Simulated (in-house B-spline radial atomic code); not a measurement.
# Cm⁸⁸⁺: excited configurations in jj coupling

How much energy does it take to promote electrons of Cm⁸⁸⁺ to other shells? Each configuration is solved by itself and compared with the reference.

Program: in-house B-spline radial atomic code version 1. Level of theory: Dirac-Hartree-Fock, average of configuration, Fermi nucleus, basis-set limit. These are calculated values, not measurements, unless marked.

**1. Starting point**

```
element       : curium (Z = 96)
charge        : +88
electrons     : 8
configuration : 1s2 2s2 2p-2 2p+2
Hamiltonian   : Dirac-Coulomb
nucleus       : Fermi, rms radius 5.815 fm
```

In configurations, a minus sign after the shell means j = l − 1/2 and a plus sign j = l + 1/2; the count of electrons follows.

Settings, as recorded:

```ini
Z = 96
electrons = 8.0
configuration = 1s2 2s2 2p-2 2p+2
hamiltonian = dirac
method = hf
spin_polarised = False
nucleus = fermi
rms_radius = 5.815319278795736
mass_number = 247
atomic_mass = 247.070352678
speed_of_light = 137.035999084
```

The reference is known from an earlier run: -18029.987746 hartree in all. Up to eight levels, counted from the top:

```csv
orbital,occupation,energy (eV),<r> (bohr)
1s1/2,2,-139747.9,0.01278
2s1/2,2,-34278.8,0.05183
2p1/2,2,-33693.6,0.04160
2p3/2,2,-28713.7,0.05177
```

**2. Configuration 1s2 2s2 2p-2 2p+1 4s1**

The settings differ from step 1 so:

```diff
@@ -2,3 +2,3 @@
 electrons = 8.0
-configuration = 1s2 2s2 2p-2 2p+2
+configuration = 1s2 2s2 2p-2 2p+1 4s1
 hamiltonian = dirac
```

From the run's result record (rounded, not every field):

```text
{
  "status": "converged",
  "scf [iteration, energy, orbital gradient]": [
    [1, -17242.0500318, 13.2],
    [2, -17259.5136054, 0.154],
    [3, -17259.5166149, 0.0761],
    [4, -17259.5173454, 0.0375],
    [5, -17259.5175796, 0.000665],
    [6, -17259.5175797, 4.77e-06],
    [7, -17259.5175797, 2.15e-08]
  ],
  "energy [hartree]": {"total": -17259.5175797, "kinetic": 23969.6048967, "nuclear": -41789.9353673, "coulomb": 699.688450058, "exact_exchange": -138.875559135},
  "breit [hartree]": {"gaunt": 27.69619, "retardation": -1.681254, "frequency_dependence": -0.1798172},
  "qed [hartree]": {"self_energy": 37.79399, "uehling": -10.51209, "wichmann_kroll": 0.5853046},
  "recoil [hartree]": 0.0300111,
  "total_with_corrections [hartree]": -17205.7852492,
  "orbitals [hartree, bohr; first row names the columns]": [
    ["name", "occ", "eps", "<r>"],
    ["1s1/2", 2.0, -5152.458, 0.012778],
    ["2s1/2", 2.0, -1270.073, 0.051674],
    ["2p1/2", 2.0, -1251.1151, 0.041437],
    ["2p3/2", 1.0, -1066.7509, 0.051548],
    ["4s1/2", 1.0, -284.66171, 0.23292]
  ],
  "sum_r [bohr^k]": {"-1": 435.5113, "1": 0.4962434, "2": 0.07597643},
  "energy_minus_base [hartree]": 770.470166,
  "energy_minus_base_with_corrections [hartree]": 769.214291
}
```

Wall time 0.23 s (1 thread, shared host).

energy_minus_base is the energy less that of the reference run.

**3. Configuration 1s2 2s2 2p+3 3s1**

The settings differ from step 2 so:

```diff
@@ -2,3 +2,3 @@
 electrons = 8.0
-configuration = 1s2 2s2 2p-2 2p+1 4s1
+configuration = 1s2 2s2 2p+3 3s1
 hamiltonian = dirac
```

Main fields:

```text
{
  "status": "converged",
  "scf [iteration, energy, orbital gradient]": [
    [1, -17119.4123469, 13.9],
    [2, -17133.77872, 0.165],
    [3, -17133.7808061, 0.0814],
    [4, -17133.7813122, 0.0401],
    [5, -17133.7814744, 0.000599],
    [6, -17133.7814744, 2.29e-07]
  ],
  "energy [hartree]": {"total": -17133.7814744, "kinetic": 22882.3294791, "nuclear": -40561.1915967, "coulomb": 680.943956088, "exact_exchange": -135.863312863},
  "breit [hartree]": {"gaunt": 24.3527, "retardation": -1.770641, "frequency_dependence": -0.7607263},
  "qed [hartree]": {"self_energy": 38.15617, "uehling": -10.38769, "wichmann_kroll": 0.5753852},
  "recoil [hartree]": 0.03289372,
  "total_with_corrections [hartree]": -17083.5833824,
  "orbitals [hartree, bohr; first row names the columns]": [
    ["name", "occ", "eps", "<r>"],
    ["1s1/2", 2.0, -5161.5208, 0.012766],
    ["2s1/2", 2.0, -1270.3206, 0.051593],
    ["2p3/2", 3.0, -1066.0909, 0.051444],
    ["3s1/2", 1.0, -526.74549, 0.12527]
  ],
  "sum_r [bohr^k]": {"-1": 422.711, "1": 0.4083151, "2": 0.03459709},
  "energy_minus_base [hartree]": 896.206271,
  "energy_minus_base_with_corrections [hartree]": 891.416158
}
```

Wall time 0.15 s (1 thread, shared host).

**4. Run with 1s2 2s1 2p+4 6d-1**

The settings differ from step 3 so:

```diff
@@ -2,3 +2,3 @@
 electrons = 8.0
-configuration = 1s2 2s2 2p+3 3s1
+configuration = 1s2 2s1 2p+4 6d-1
 hamiltonian = dirac
```

Main fields:

```text
{
  "status": "converged",
  "scf [iteration, energy, orbital gradient]": [
    [1, -16500.1312267, 19.3],
    [2, -16515.3803619, 0.213],
    [3, -16515.3820327, 0.105],
    [4, -16515.3824402, 0.0519],
    [5, -16515.3825716, 0.000642],
    [6, -16515.3825717, 3.89e-07]
  ],
  "energy [hartree]": {"total": -16515.3825717, "kinetic": 21521.9315753, "nuclear": -38533.7456056, "coulomb": 626.138353456, "exact_exchange": -129.706894861},
  "breit [hartree]": {"gaunt": 23.84441, "retardation": -1.874765, "frequency_dependence": -1.075438},
  "qed [hartree]": {"self_energy": 35.01677, "uehling": -9.442396, "wichmann_kroll": 0.5258444},
  "recoil [hartree]": 0.03000441,
  "total_with_corrections [hartree]": -16468.3581353,
  "orbitals [hartree, bohr; first row names the columns]": [
    ["name", "occ", "eps", "<r>"],
    ["1s1/2", 2.0, -5170.6822, 0.01277],
    ["2s1/2", 1.0, -1278.4369, 0.051539],
    ["2p3/2", 4.0, -1071.3965, 0.051408],
    ["6d3/2", 1.0, -113.5638, 0.55235]
  ],
  "sum_r [bohr^k]": {"-1": 401.5723, "1": 0.8350626, "2": 0.3616825},
  "energy_minus_base [hartree]": 1514.60517,
  "energy_minus_base_with_corrections [hartree]": 1506.64141
}
```

Wall time 0.2 s (1 thread, shared host).

**5. Run with 1s2 2s1 2p-1 2p+3 3s1**

The settings differ from step 4 so:

```diff
@@ -2,3 +2,3 @@
 electrons = 8.0
-configuration = 1s2 2s1 2p+4 6d-1
+configuration = 1s2 2s1 2p-1 2p+3 3s1
 hamiltonian = dirac
```

Main fields:

```text
{
  "status": "converged",
  "scf [iteration, energy, orbital gradient]": [
    [1, -17096.5695546, 212.0],
    [2, -16679.1596457, 70.1],
    [3, -17102.2163276, 8.62],
    [4, -17109.990604, 5.96],
    [5, -17112.8265009, 2.07],
    [6, -17113.4599089, 1.44],
    [7, -17113.5357569, 0.192],
    [8, -17113.5373423, 0.055],
    [9, -17113.5373751, 0.00257],
    [10, -17113.5373758, 0.00226],
    [11, -17113.5373758, 0.000481],
    [12, -17113.5373758, 0.000172],
    [13, -17113.5373758, 4.41e-05],
    [14, -17113.5373758, 1.42e-05],
    [15, -17113.5373758, 1.73e-06],
    [16, -17113.5373758, 2.3e-08]
  ],
  "energy [hartree]": {"total": -17113.5373758, "kinetic": 22849.1420422, "nuclear": -40528.6906238, "coulomb": 680.33434625, "exact_exchange": -114.323140461},
  "breit [hartree]": {"gaunt": 25.60326, "retardation": -1.940647, "frequency_dependence": -0.769527},
  "qed [hartree]": {"self_energy": 35.82029, "uehling": -9.775767, "wichmann_kroll": 0.5449982},
  "recoil [hartree]": 0.02959998,
  "total_with_corrections [hartree]": -17064.0251689,
  "orbitals [hartree, bohr; first row names the columns]": [
    ["name", "occ", "eps", "<r>"],
    ["1s1/2", 2.0, -5155.3986, 0.012778],
    ["2s1/2", 1.0, -1192.9937, 0.048556],
    ["2p1/2", 1.0, -1249.7137, 0.041368],
    ["2p3/2", 3.0, -1063.2889, 0.051528],
    ["3s1/2", 1.0, -604.15498, 0.12837]
  ],
  "sum_r [bohr^k]": {"-1": 422.359, "1": 0.3984343, "2": 0.03360443},
  "energy_minus_base [hartree]": 916.45037,
  "energy_minus_base_with_corrections [hartree]": 910.974372
}
```

It took 0.46 s on 1 thread, shared host.

**6. Run with 1s2 2s2 2p-2 2p+1 3p-1**

The settings differ from step 5 so:

```diff
@@ -2,3 +2,3 @@
 electrons = 8.0
-configuration = 1s2 2s1 2p-1 2p+3 3s1
+configuration = 1s2 2s2 2p-2 2p+1 3p-1
 hamiltonian = dirac
```

Main fields:

```text
{
  "status": "converged",
  "scf [iteration, energy, orbital gradient]": [
    [1, -17476.5096729, 12.8],
    [2, -17493.9883509, 0.236],
    [3, -17493.9931237, 0.115],
    [4, -17493.9942702, 0.0566],
    [5, -17493.9946325, 0.00115],
    [6, -17493.9946326, 3.68e-06],
    [7, -17493.9946326, 9.49e-09]
  ],
  "energy [hartree]": {"total": -17493.9946326, "kinetic": 24309.316845, "nuclear": -42399.1202635, "coulomb": 735.971587209, "exact_exchange": -140.162801305},
  "breit [hartree]": {"gaunt": 28.60559, "retardation": -1.790851, "frequency_dependence": -0.1634015},
  "qed [hartree]": {"self_energy": 37.62486, "uehling": -10.4676, "wichmann_kroll": 0.5836086},
  "recoil [hartree]": 0.02934865,
  "total_with_corrections [hartree]": -17439.573082,
  "orbitals [hartree, bohr; first row names the columns]": [
    ["name", "occ", "eps", "<r>"],
    ["1s1/2", 2.0, -5146.0991, 0.01278],
    ["2s1/2", 2.0, -1265.5144, 0.051723],
    ["2p1/2", 2.0, -1246.7856, 0.041462],
    ["2p3/2", 1.0, -1062.2428, 0.0516],
    ["3p1/2", 1.0, -519.14499, 0.11588]
  ],
  "sum_r [bohr^k]": {"-1": 441.8557, "1": 0.3794081, "2": 0.03027817},
  "energy_minus_base [hartree]": 535.993113,
  "energy_minus_base_with_corrections [hartree]": 535.426458
}
```

It took 0.2 s on 1 thread, shared host.

**7. Run with 1s2 2s2 2p-1 2p+3**

The settings differ from step 6 so:

```diff
@@ -2,3 +2,3 @@
 electrons = 8.0
-configuration = 1s2 2s2 2p-2 2p+1 3p-1
+configuration = 1s2 2s2 2p-1 2p+3
 hamiltonian = dirac
```

Main fields:

```text
{
  "status": "converged",
  "scf [iteration, energy, orbital gradient]": [
    [1, -17832.4455299, 12.9],
    [2, -17848.5536943, 0.136],
    [3, -17848.5577033, 0.0668],
    [4, -17848.558669, 0.0328],
    [5, -17848.5589753, 0.00071],
    [6, -17848.5589754, 4.35e-06],
    [7, -17848.5589754, 1.55e-08]
  ],
  "energy [hartree]": {"total": -17848.5589754, "kinetic": 23993.9193541, "nuclear": -42470.9756672, "coulomb": 768.742503288, "exact_exchange": -140.245165625},
  "breit [hartree]": {"gaunt": 27.41962, "retardation": -2.066033, "frequency_dependence": -0.7431381},
  "qed [hartree]": {"self_energy": 37.75049, "uehling": -10.29662, "wichmann_kroll": 0.5726274},
  "recoil [hartree]": 0.03133317,
  "total_with_corrections [hartree]": -17795.8906994,
  "orbitals [hartree, bohr; first row names the columns]": [
    ["name", "occ", "eps", "<r>"],
    ["1s1/2", 2.0, -5142.5275, 0.012776],
    ["2s1/2", 2.0, -1261.5886, 0.051778],
    ["2p1/2", 1.0, -1241.6681, 0.041515],
    ["2p3/2", 3.0, -1056.7205, 0.051704]
  ],
  "sum_r [bohr^k]": {"-1": 442.6017, "1": 0.325736, "2": 0.01886177},
  "energy_minus_base [hartree]": 181.42877,
  "energy_minus_base_with_corrections [hartree]": 179.108841
}
```

Wall time 0.18 s (1 thread, shared host).

**8. Energies above the reference**

| net move | configuration | energy above the reference (eV) | with Breit, QED, recoil (eV) | largest <r> (bohr) |
| --- | --- | --- | --- | --- |
| 2p1/2 → 2p3/2 | 1s2 2s2 2p-1 2p+3 | 4936.93 | 4873.80 | 0.0518 |
| 2p3/2 → 3p1/2 | 1s2 2s2 2p-2 2p+1 3p-1 | 14585.1 | 14569.7 | 0.116 |
| 2p3/2 → 4s | 1s2 2s2 2p-2 2p+1 4s1 | 20965.6 | 20931.4 | 0.233 |
| 2×2p1/2 → 2p3/2, 3s | 1s2 2s2 2p+3 3s1 | 24387.0 | 24256.7 | 0.125 |
| 2p1/2, 2s → 2p3/2, 3s | 1s2 2s1 2p-1 2p+3 3s1 | 24937.9 | 24788.9 | 0.128 |
| 2×2p1/2, 2s → 2×2p3/2, 6d3/2 | 1s2 2s1 2p+4 6d-1 | 41214.5 | 40997.8 | 0.552 |

The lowest of them is 2p1/2 → 2p3/2 at 4936.93 eV and the highest 2×2p1/2, 2s → 2×2p3/2, 6d3/2 at 41214.5 eV. 1 of them lies more than 2 % above the ionisation threshold that Koopmans' theorem gives (28713.7 eV), where such states can decay by emitting an electron. Two partly filled shells share a symmetry and can mix in the average, which may lower the energy, for: 2p1/2, 2s → 2p3/2, 3s. These are averages over configurations, without correlation, not spectroscopic levels.
